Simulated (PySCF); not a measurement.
**CH₆B₂O: electronic excitations at several levels of theory**

How much do the electronic excitations of CH₆B₂O (`BOBC`) depend on the level of theory, and what does each level cost?

Programs: PySCF 2.14.0, with density-fitted response routines of our own. Each step states its level of theory. These are calculated values for one molecule in the gas phase, unless marked as measured. Atoms count from 0, in the outputs and in this text.

### Step 1. The starting structure

10 atoms, charge 0, multiplicity 1; geometry from: GFN2-xTB. The atoms were then displaced at random by about 0.01 Å, so the start is not that level's minimum.

Bonds of the start (Å): B0–O1 1.33, O1–B2 1.32, B2–C3 1.55, B0–H4 1.16, B0–H5 1.16, B2–H6 1.18, C3–H7 1.10, C3–H8 1.09, C3–H9 1.12.

### Step 2. Relaxing the molecule at PBE0-D3(BJ)/def2-SVP

The job: settings as JSON, then the geometry in Å.

```
{"job": {"xc": "PBE0", "basis": "def2-SVP", "d3": "d3bj", "grid": 1, "shake": 0.01, "kind": "geom"}, "charge": 0, "multiplicity": 1}
B      2.042720    -0.360650     0.215770
O      0.886740     0.190340    -0.138190
B     -0.276610     0.695940    -0.485700
C     -1.565230    -0.152540    -0.353350
H      2.398230    -0.228260     1.313700
H      2.658700    -0.914990    -0.592420
H     -0.281010     1.805070    -0.886120
H     -2.070980    -0.246820    -1.322230
H     -1.428140    -1.149080     0.060110
H     -2.313980     0.340060     0.314550
```

Launch:

```console
$ OMP_NUM_THREADS=1 python probes_run.py task.json out
```

This one command runs all jobs of the session in turn.

The log of the run:

```text
step   0  E = -166.37934373  max force = 0.023782
step   1  E = -166.38380154  max force = 0.005117
step   2  E = -166.38382081  max force = 0.002155
step   3  E = -166.38389062  max force = 0.000750
step   4  E = -166.38390333  max force = 0.000200
optimisation converged
```

It took 10 s on 1 thread of Arm Neoverse V1, shared host; peak memory 0.35 GiB.

Relaxation path:

```
step  energy from step 0 (eV)  largest force component (eV/Å)
   0                   0.0000                          1.2229
   1                  -0.1213                          0.2631
   2                  -0.1218                          0.1108
   3                  -0.1237                          0.0386
   4                  -0.1241                          0.0103
```

Close pairs (by a distance rule), those that changed most:

```
 bond  before (Å)  after (Å)  change (Å)
B0–H5       1.158      1.211      +0.053
B0–H4       1.162      1.211      +0.049
B2–H6       1.179      1.214      +0.035
O1–B2       1.315      1.342      +0.027
B2–C3       1.549      1.565      +0.016
C3–H9       1.118      1.103      -0.014
C3–H8       1.088      1.099      +0.012
C3–H7       1.097      1.104      +0.007
```

The final coordinates are the input of the step that follows.

```
                         at the end point                 value
rotational constants (GHz, main isotopes)  29.904, 4.138, 3.846
                        dipole moment (D)                  0.83
```

### Step 3. Ultraviolet spectrum: LC-wPBE/def2-SVPD

The job: settings as JSON, then the geometry in Å.

```
{"job": {"kind": "uv", "xc": "LC-wPBE", "basis": "def2-SVPD", "ip": true}, "charge": 0, "multiplicity": 1}
B      2.231594    -0.387610     0.237608
O      1.056999     0.134421    -0.108633
B     -0.130028     0.651699    -0.462469
C     -1.452259    -0.174274    -0.328057
H      2.614438    -0.251345     1.378302
H      2.874815    -0.982529    -0.598334
H     -0.120371     1.787523    -0.890443
H     -1.922209    -0.280524    -1.321134
H     -1.313819    -1.173830     0.108237
H     -2.180576     0.387229     0.281577
```

With the program's defaults for keys left out, this is: TDDFT LC-wPBE/def2-SVPD, vertical, gas phase, core orbitals frozen in the response.

The log of the run:

```text
coarse grid: 8064 points
cycle   1  E = -166.3758365376  dE =  3.345e-01  |g| = 5.746e-01  |ddm| = 3.534e+00
cycle   2  E = -166.3757829911  dE =  5.355e-05  |g| = 6.450e-01  |ddm| = 1.054e+00
cycle   3  E = -166.4474790070  dE = -7.170e-02  |g| = 4.408e-02  |ddm| = 4.384e-01
cycle   4  E = -166.4481511542  dE = -6.721e-04  |g| = 1.953e-02  |ddm| = 1.154e-01
cycle   5  E = -166.4482577658  dE = -1.066e-04  |g| = 3.307e-03  |ddm| = 3.487e-02
cycle   6  E = -166.4482635881  dE = -5.822e-06  |g| = 7.622e-04  |ddm| = 1.299e-02
final grid: 77064 points
cycle   7  E = -166.4836779652  dE = -2.194e-05  |g| = 3.239e-03  |ddm| = 3.314e-02
cycle   8  E = -166.4836787096  dE = -7.444e-07  |g| = 2.950e-03  |ddm| = 8.742e-03
cycle   9  E = -166.4836805823  dE = -1.873e-06  |g| = 3.901e-04  |ddm| = 2.725e-03
cycle  10  E = -166.4836806379  dE = -5.560e-08  |g| = 1.874e-04  |ddm| = 5.699e-04
cycle  11  E = -166.4836806468  dE = -8.989e-09  |g| = 3.767e-05  |ddm| = 3.019e-04
cycle  12  E = -166.4836806476  dE = -7.838e-10  |g| = 1.030e-05  |ddm| = 9.637e-05
converged SCF energy = -166.4836806476

Static polarisability (au): isotropic 46.886, principal 39.451 40.945 60.262

Singlet excitations
state   eV       nm        f      main configurations
  1   6.1561    201.4   0.00001   H->L 0.85
  2   6.7098    184.8   0.00195   H-1->L+2 0.89
  3   8.2567    150.2   0.41556   H-1->L 0.81
  4   8.5189    145.5   0.15769   H->L+2 0.82
  5   8.8188    140.6   0.04794   H->L+1 0.74, H->L+3 0.10
  6   8.9357    138.8   0.00590   H-1->L+1 0.83
  7   9.5583    129.7   0.01736   H-2->L+2 0.87
  8   9.6112    129.0   0.03034   H->L+3 0.59, H->L+5 0.26
  9   9.9635    124.4   0.11761   H-1->L+4 0.46, H-1->L+3 0.23, H-1->L+5 0.14
 10  10.0865    122.9   0.00040   H-6->L 0.66, H-3->L 0.18

Triplet excitations (Tamm-Dancoff, eV): 5.4936 6.0857 6.9559 7.3071
Vertical ionisation energy (delta-SCF) = 11.2515 eV
```

It took 61 s on 1 thread of Arm Neoverse V1, shared host; peak memory 0.6 GiB.

The orbitals next to the gap, with their largest atomic shares:

```
orbital      eV                      atoms
 HOMO−3  -14.13  C3 45 %, H7 18 %, H9 17 %
 HOMO−2  -13.62  C3 40 %, H8 15 %, B2 10 %
 HOMO−1  -11.48  B2 26 %, O1 24 %, C3 21 %
   HOMO  -11.43  B0 30 %, O1 29 %, H4 16 %
   LUMO    1.56  B0 40 %, O1 28 %, H5 11 %
 LUMO+1    1.87   B2 41 %, B0 36 %, C3 5 %
 LUMO+2    2.04  B2 37 %, O1 29 %, C3 11 %
```

With each of the 10 states as a Gaussian band of 0.4 eV half-width at 1/e, the curve within the window shown has maxima at 148 nm (ε 22,000), 125 nm (ε 5,700) L/(mol cm). Beyond the last state computed it falls off for lack of states. The curve at chosen wavelengths:

nm, ε (L/mol/cm) and a bar:
```
      119       1604 ##
      123       5087 #######
      127       5148 #######
      131       2769 ####
      135       2399 ###
      140       7786 ###########
      144      16181 ######################
      148      21766 ##############################
      152      18062 #########################
      156       9334 #############
      160       3127 ####
      164        715 #
      168        122 
      173         32 
      177         49 
      181         72 
      185         79 
      189         67 
      193         46 
      197         25 
      201         12 
      206          4 
      210          1 
      214          1 
      218          0 
      222          0
```

Ground-state properties from the same run:

```
           property  computed
  dipole moment (D)      0.73
polarisability (Å³)      6.95
 HOMO–LUMO gap (eV)     12.99
      −ε(HOMO) (eV)     11.43
```

### Step 4. Ultraviolet spectrum: PBE0/6-31G*

The job, as its differences from that of step 3:

```diff
@@ -1,2 +1,2 @@
-{"job": {"kind": "uv", "xc": "LC-wPBE", "basis": "def2-SVPD", "ip": true}, "charge": 0, "multiplicity": 1}
+{"job": {"kind": "uv", "xc": "PBE0", "basis": "6-31G*"}, "charge": 0, "multiplicity": 1}
 B      2.231594    -0.387610     0.237608
```

Level: TDDFT PBE0/6-31G*, vertical, gas phase, core orbitals frozen in the response.

The log of the run:

```text
coarse grid: 8064 points
cycle   1  E = -166.4506033727  dE =  2.038e-01  |g| = 5.956e-01  |ddm| = 2.639e+00
cycle   2  E = -166.3323058236  dE =  1.183e-01  |g| = 9.817e-01  |ddm| = 1.059e+00
cycle   3  E = -166.5219750188  dE = -1.897e-01  |g| = 1.044e-01  |ddm| = 7.001e-01
cycle   4  E = -166.5242694007  dE = -2.294e-03  |g| = 2.767e-02  |ddm| = 9.243e-02
cycle   5  E = -166.5244637582  dE = -1.944e-04  |g| = 3.665e-03  |ddm| = 2.569e-02
cycle   6  E = -166.5244676445  dE = -3.886e-06  |g| = 1.001e-03  |ddm| = 4.372e-03
final grid: 77064 points
cycle   7  E = -166.4964685683  dE = -1.238e-05  |g| = 7.242e-03  |ddm| = 1.439e-02
cycle   8  E = -166.4964578365  dE =  1.073e-05  |g| = 1.058e-02  |ddm| = 1.216e-02
cycle   9  E = -166.4964804128  dE = -2.258e-05  |g| = 1.208e-03  |ddm| = 7.093e-03
cycle  10  E = -166.4964807554  dE = -3.426e-07  |g| = 1.558e-04  |ddm| = 1.076e-03
cycle  11  E = -166.4964807608  dE = -5.369e-09  |g| = 3.872e-05  |ddm| = 1.455e-04
cycle  12  E = -166.4964807612  dE = -3.785e-10  |g| = 6.318e-06  |ddm| = 4.403e-05
converged SCF energy = -166.4964807612

Static polarisability (au): isotropic 40.676, principal 32.081 32.135 57.813

Singlet excitations
state   eV       nm        f      main configurations
  1   6.2739    197.6   0.00000   H->L 0.92
  2   6.7022    185.0   0.00051   H-1->L+1 0.91
  3   7.3887    167.8   0.07416   H-1->L 0.82, H->L+1 0.10
  4   7.7842    159.3   0.44832   H->L+1 0.82, H-1->L 0.11
  5   9.2133    134.6   0.01849   H-2->L+1 0.95
  6   9.3278    132.9   0.01040   H-2->L 0.95
  7   9.6447    128.6   0.00010   H-3->L 0.68, H-6->L 0.31
  8   9.9527    124.6   0.01704   H-4->L+1 0.88
  9   9.9975    124.0   0.15524   H-3->L+1 0.72, H-4->L 0.25
 10  10.2522    120.9   0.00349   H-4->L 0.63, H-3->L+1 0.22, H-5->L 0.09

Triplet excitations (Tamm-Dancoff, eV): 5.7007 6.1489 6.2835 6.6208
```

Wall time 4.5 s (1 thread of Arm Neoverse V1, shared host); peak memory 0.39 GiB.

Key values: HOMO -8.46 eV, LUMO -0.14 eV; lowest singlet 6.27 eV.

### Step 5. Ultraviolet spectrum: PBE0/def2-SVP

The job, as its differences from that of step 4:

```diff
@@ -1,2 +1,2 @@
-{"job": {"kind": "uv", "xc": "PBE0", "basis": "6-31G*"}, "charge": 0, "multiplicity": 1}
+{"job": {"kind": "uv", "xc": "PBE0", "basis": "def2-SVP"}, "charge": 0, "multiplicity": 1}
 B      2.231594    -0.387610     0.237608
```

With the program's defaults for keys left out, this is: TDDFT PBE0/def2-SVP, vertical, gas phase, core orbitals frozen in the response.

The log of the run:

```text
coarse grid: 8064 points
cycle   1  E = -166.2788717752  dE =  1.839e-01  |g| = 5.750e-01  |ddm| = 3.034e+00
cycle   2  E = -166.1638934920  dE =  1.150e-01  |g| = 9.626e-01  |ddm| = 1.113e+00
cycle   3  E = -166.3453943008  dE = -1.815e-01  |g| = 9.677e-02  |ddm| = 7.126e-01
cycle   4  E = -166.3473517386  dE = -1.957e-03  |g| = 2.818e-02  |ddm| = 9.292e-02
cycle   5  E = -166.3475555237  dE = -2.038e-04  |g| = 3.364e-03  |ddm| = 2.687e-02
cycle   6  E = -166.3475588328  dE = -3.309e-06  |g| = 1.043e-03  |ddm| = 4.767e-03
final grid: 77064 points
cycle   7  E = -166.3796028832  dE = -1.756e-05  |g| = 7.632e-03  |ddm| = 1.631e-02
cycle   8  E = -166.3795888799  dE =  1.400e-05  |g| = 1.159e-02  |ddm| = 1.322e-02
cycle   9  E = -166.3796155032  dE = -2.662e-05  |g| = 1.162e-03  |ddm| = 7.923e-03
cycle  10  E = -166.3796158316  dE = -3.283e-07  |g| = 1.460e-04  |ddm| = 1.155e-03
cycle  11  E = -166.3796158363  dE = -4.724e-09  |g| = 3.940e-05  |ddm| = 1.625e-04
cycle  12  E = -166.3796158367  dE = -4.243e-10  |g| = 6.977e-06  |ddm| = 4.889e-05
converged SCF energy = -166.3796158367

Static polarisability (au): isotropic 42.691, principal 33.654 34.242 60.176

Singlet excitations
state   eV       nm        f      main configurations
  1   6.0953    203.4   0.00000   H->L 0.97
  2   6.5998    187.9   0.00100   H-1->L+1 0.97
  3   7.1969    172.3   0.09351   H-1->L 0.90
  4   7.5781    163.6   0.41468   H->L+1 0.90
  5   9.0300    137.3   0.01893   H-2->L+1 0.95
  6   9.0828    136.5   0.01030   H-2->L 0.96
  7   9.4536    131.2   0.00013   H-3->L 0.75, H-6->L 0.24
  8   9.4939    130.6   0.05132   H-1->L+2 0.95
  9   9.6309    128.7   0.00488   H->L+2 0.88
 10   9.8061    126.4   0.16200   H-3->L+1 0.74, H-4->L 0.23

Triplet excitations (Tamm-Dancoff, eV): 5.4902 6.0341 6.1695 6.5133
```

It took 5.7 s on 1 thread of Arm Neoverse V1, shared host; peak memory 0.43 GiB.

This run: HOMO -8.55 eV, LUMO -0.48 eV; lowest singlet 6.10 eV.

[end of part 1 of 2]
